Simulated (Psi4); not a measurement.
# C2H2FSi (SMILES C#C[SiH]F) at UB3LYP/6-31G(d) (spherical functions)

What is the vertical electron affinity of C2H2FSi at UB3LYP/6-31G* (spherical functions)? 

The calculation is run with Psi4 1.11.

### 1 The molecule

C2H2FSi has 6 atoms, charge 0, and is taken as a doublet. SMILES: `C#C[SiH]F`. Geometry: relaxed at PBE0-D4/def2-TZVP.

Bond lengths: C1–C2 1.209 Å, C2–Si3 1.806 Å, Si3–F4 1.599 Å, C1–H5 1.066 Å, Si3–H6 1.485 Å. Angles: C1–C2–Si3 173.2°, C2–Si3–F4 109.8°, C2–C1–H5 179.1°, C2–Si3–H6 111.2°, F4–Si3–H6 108.3°.

### 2 Energy and forces at UB3LYP/6-31G(d) (spherical functions)

The input, job.json:

```json
{
 "schema_name": "qcschema_input",
 "schema_version": 1,
 "molecule": {
  "schema_name": "qcschema_molecule",
  "schema_version": 2,
  "symbols": ["C", "C", "Si", "F", "H", "H"],
  "geometry": [0.22317666, -1.28501376, -3.03433324, 0.22752303, -0.40383447, -0.92615477, 0.63929435, 0.88193518, 2.20871189, -0.90328909, -0.77913408, 4.20804213, 0.18953953, -2.05828969, -4.89495758, -0.29687597, 3.52320539, 2.35138622],
  "molecular_charge": 0,
  "molecular_multiplicity": 2,
  "fix_symmetry": "c1"
 },
 "driver": "gradient",
 "model": {
  "method": "b3lyp",
  "basis": "6-31G*"
 },
 "keywords": {
  "reference": "uks",
  "puream": true,
  "e_convergence": 1e-09,
  "d_convergence": 1e-08,
  "scf_type": "pk",
  "dft_radial_points": 99,
  "dft_spherical_points": 590,
  "maxiter": 100
 }
}
```

Started as:

```sh
$ psi4 --qcschema job.json -n 1 --memory 2200MB
```

stdout:

```text
[...]
  Running in c1 symmetry.
[...]
  Nuclear repulsion =  130.576000817599208
[...]
  Multiplicity = 2
[...]
  Nalpha       = 19
  Nbeta        = 18
[...]
    Number of basis functions: 64
[...]
   @UKS iter   1:  -466.45265484986328   -4.47985e-01   1.00279e-02 DIIS/ADIIS
[...]
   @UKS iter  16:  -466.68162621837291   -4.54747e-13   5.98890e-09 DIIS
[...]
   @S^2 Observed:                7.536873732E-01
[...]
    Orbital Energies [Eh]
    ---------------------
    Alpha Occupied:
       1A    -66.172059     2A    -24.685586     3A    -10.206446
       4A    -10.182936     5A     -5.327273     6A     -3.687952
       7A     -3.685810     8A     -3.683120     9A     -1.183124
      10A     -0.760190    11A     -0.590813    12A     -0.538548
      13A     -0.467724    14A     -0.447389    15A     -0.435702
      16A     -0.375812    17A     -0.312173    18A     -0.301384
      19A     -0.216598
    Alpha Virtual:
      20A     -0.024238    21A      0.012161    22A      0.075198
      23A      0.089318    24A      0.116847    25A      0.147167
[...]
  @UKS Final Energy:  -466.68162621837291
   => Energetics <=
    Nuclear Repulsion Energy =            130.5760008175992084
    One-Electron Energy =                -903.4766531533202851
    Two-Electron Energy =                 340.9211619759490759
    DFT Exchange-Correlation Energy =     -34.7021358586008333
    Empirical Dispersion Energy =           0.0000000000000000
    VV10 Nonlocal Energy =                  0.0000000000000000
    Total Energy =                       -466.6816262183729123
  UHF NO Occupations:
  HONO-2 :   17  A 1.9998149
  HONO-1 :   18  A 1.9984919
[...]
 Multipole Moments:
 ------------------------------------------------------------------------------------
     Multipole            Electronic (a.u.)      Nuclear  (a.u.)        Total (a.u.)
 ------------------------------------------------------------------------------------
 L = 1.  Multiply by 2.5417464519 to convert [e a0] to [Debye]
 Dipole X            :         -0.1231773            0.3634083            0.2402310
 Dipole Y            :         -1.0666519            1.1874886            0.1208367
 Dipole Z            :          3.3496740           -3.9704923           -0.6208183
 Magnitude           :                                                    0.6765558
[...]
  -Total Gradient:
     Atom            X                  Y                   Z
    ------   -----------------  -----------------  -----------------
       1       -0.000528822954     0.006655517388     0.015723705313
       2        0.000399945814    -0.006634158400    -0.013558432814
       3       -0.007071112107    -0.006063208991     0.005267148851
       4        0.006542884697     0.007735203280    -0.009409298259
       5        0.000325860446     0.000459371529     0.001141608481
       6        0.000368095695    -0.002152839691     0.000825438516
[...]
```

The result, in JSON:

```text
{
 "driver": "gradient",
 "model": {
  "method": "b3lyp",
  "basis": "6-31G*"
 },
 "success": true,
 "return_result": [-0.000528822954232646, 0.006655517387513757, 0.015723705312830627, 0.0003999458140668613, -0.006634158400269902, -0.013558432813646326, -0.007071112106890376, -0.006063208990955832, 0.005267148850558449, 0.006542884697341864, 0.007735203279965949, -0.009409298259459159, 0.0003258604459185832, 0.00045937152886331434, 0.0011416084813596905, 0.0003680956950475947, -0.002152839690515204, 0.0008254385162852164],
 "properties": {
  "calcinfo_nbasis": 64,
  "calcinfo_nmo": 64,
  "calcinfo_nalpha": 19,
  "calcinfo_nbeta": 18,
  "calcinfo_natom": 6,
  "nuclear_repulsion_energy": 130.5760008175992,
  "return_energy": -466.6816262183729,
  "return_gradient": [-0.000528822954232646, 0.006655517387513757, 0.015723705312830627, 0.0003999458140668613, -0.006634158400269902, -0.013558432813646326, -0.007071112106890376, -0.006063208990955832, 0.005267148850558449, 0.006542884697341864, 0.007735203279965949, -0.009409298259459159, 0.0003258604459185832, 0.00045937152886331434, 0.0011416084813596905, 0.0003680956950475947, -0.002152839690515204, 0.0008254385162852164],
  "scf_one_electron_energy": -903.4766531533203,
  "scf_two_electron_energy": 340.9211619759491,
  "scf_xc_energy": -34.70213585860083,
  "scf_dipole_moment": [0.24023099997010416, 0.12083672354803676, -0.6208182768714146],
  "scf_total_energy": -466.6816262183729,
  "scf_total_gradient": [-0.000528822954232646, 0.006655517387513757, 0.015723705312830627, 0.0003999458140668613, -0.006634158400269902, -0.013558432813646326, -0.007071112106890376, -0.006063208990955832, 0.005267148850558449, 0.006542884697341864, 0.007735203279965949, -0.009409298259459159, 0.0003258604459185832, 0.00045937152886331434, 0.0011416084813596905, 0.0003680956950475947, -0.002152839690515204, 0.0008254385162852164],
  "scf_iterations": 16
 }
}
```

It took 44 s on 1 thread of Intel Xeon Platinum 8175M at 2.50GHz (Skylake/Cascade Lake), shared host; peak memory 0.76 GiB.

### 3 The singlet anion at the same level

The input, c2h2fsi.dat:

```
memory 2.2 GB

molecule {
  -1 1
  C      0.22317666    -1.28501376    -3.03433324
  C      0.22752303    -0.40383447    -0.92615477
  Si     0.63929435     0.88193518     2.20871189
  F     -0.90328909    -0.77913408     4.20804213
  H      0.18953953    -2.05828969    -4.89495758
  H     -0.29687597     3.52320539     2.35138622
  units bohr
  symmetry c1
  no_reorient
  no_com
}

set globals {
  basis 6-31G*
  puream true
  e_convergence 1e-09
  d_convergence 1e-08
  scf_type pk
  dft_radial_points 99
  dft_spherical_points 590
}

energy_value, wavefunction = gradient('b3lyp', return_wfn=True)
oeprop(wavefunction, 'WIBERG_LOWDIN_INDICES', 'MAYER_INDICES', 'QUADRUPOLE')
print_variables()
```

Started as:

```sh
$ psi4 c2h2fsi.dat c2h2fsi.out -n 1
```

c2h2fsi.out:

```text
[...]
  Running in c1 symmetry.
[...]
  Nuclear repulsion =  130.576000817599237
[...]
  Multiplicity = 1
[...]
  Nalpha       = 19
  Nbeta        = 19
[...]
    Number of basis functions: 64
[...]
   @RKS iter   1:  -466.39157566352605   -3.86906e-01   1.13749e-02 DIIS/ADIIS
[...]
   @RKS iter  12:  -466.70470188266444   -3.12639e-12   5.37857e-09 DIIS
[...]
    Orbital Energies [Eh]
    ---------------------
    Doubly Occupied:
       1A    -65.892051     2A    -24.448769     3A     -9.978637
       4A     -9.971035     5A     -5.049352     6A     -3.409739
       7A     -3.407185     8A     -3.404179     9A     -0.951023
      10A     -0.544352    11A     -0.369876    12A     -0.316879
      13A     -0.237797    14A     -0.217942    15A     -0.202350
      16A     -0.143163    17A     -0.093958    18A     -0.091088
      19A      0.062267
[...]
  @RKS Final Energy:  -466.70470188266444
   => Energetics <=
    Nuclear Repulsion Energy =            130.5760008175992368
    One-Electron Energy =                -912.2339315694013067
    Two-Electron Energy =                 349.8852068497080836
    DFT Exchange-Correlation Energy =     -34.9319779805704584
    Empirical Dispersion Energy =           0.0000000000000000
    VV10 Nonlocal Energy =                  0.0000000000000000
    Total Energy =                       -466.7047018826644376
[...]
  -Total Gradient:
     Atom            X                  Y                   Z
    ------   -----------------  -----------------  -----------------
       1       -0.000324393836     0.016807719846     0.038483413053
       2        0.023553441857    -0.015646874553    -0.017812970665
       3       -0.082113868041    -0.016559321506    -0.002813668720
       4        0.038685833191     0.023097449717    -0.025111521317
       5       -0.002061056257     0.000290648695    -0.000638069624
       6        0.022296260396    -0.007988918816     0.007882107611
[...]
 Multipole Moments:
 ------------------------------------------------------------------------------------
     Multipole            Electronic (a.u.)      Nuclear  (a.u.)        Total (a.u.)
 ------------------------------------------------------------------------------------
 L = 1.  Multiply by 2.5417464519 to convert [e a0] to [Debye]
 Dipole X            :         -4.3183452            3.4173808           -0.9009644
 Dipole Y            :          3.0217869           -3.3332879           -0.3115009
 Dipole Z            :        -44.2919113           42.4878462           -1.8040651
 Magnitude           :                                                    2.0404461
 L = 2.  Multiply by 1.3450342976 to convert [e a0^2] to [Debye ang]
 Quadrupole XX       :        -42.7008625           13.7986502          -28.9022122
 Quadrupole XY       :        -11.2505199           10.5193937           -0.7311262
[...]
```

It took 20 s on 1 thread of Intel Xeon Platinum 8175M at 2.50GHz (Skylake/Cascade Lake), shared host; peak memory 0.76 GiB.

### 4 Summary of results

At UB3LYP/6-31G* (spherical functions):

| quantity | value |
| --- | --- |
| doublet C2H2FSi: total energy | -466.68163 Eh |
| doublet C2H2FSi: dipole moment | 1.72 D |
| doublet C2H2FSi: HOMO energy (highest over α and β) | -5.89 eV |
| doublet C2H2FSi: LUMO energy (lowest over α and β) | -2.89 eV |
| doublet C2H2FSi: ⟨S²⟩ | 0.754 |
| doublet C2H2FSi: largest force on an atom | 0.878 eV/Å |
| singlet anion: total energy | -466.70470 Eh |
| singlet anion: HOMO energy | 1.69 eV |
| singlet anion: LUMO energy | 5.28 eV |
| singlet anion: HOMO–LUMO gap (to an unbound level, set by the basis) | 3.59 eV |
| singlet anion: largest force on an atom | 4.310 eV/Å |
| vertical electron affinity (to the singlet anion) | 0.628 eV |

**Reading.** At fixed nuclei the extra electron is bound by 0.63 eV (14.5 kcal/mol). The basis has no diffuse functions, so the error can be as large as this value. The largest force (doublet C2H2FSi) is 0.88 eV/Å: the shape isn't a stationary point for this species at this level. With no_com the log's rotational constants are taken about the origin, not the centre of mass, so they aren't the molecule's. The HOMO (singlet anion) lies at positive energy, 1.69 eV, from the functional's self-interaction, a short basis or an electron that isn't bound; only total energies against the neutral tell.
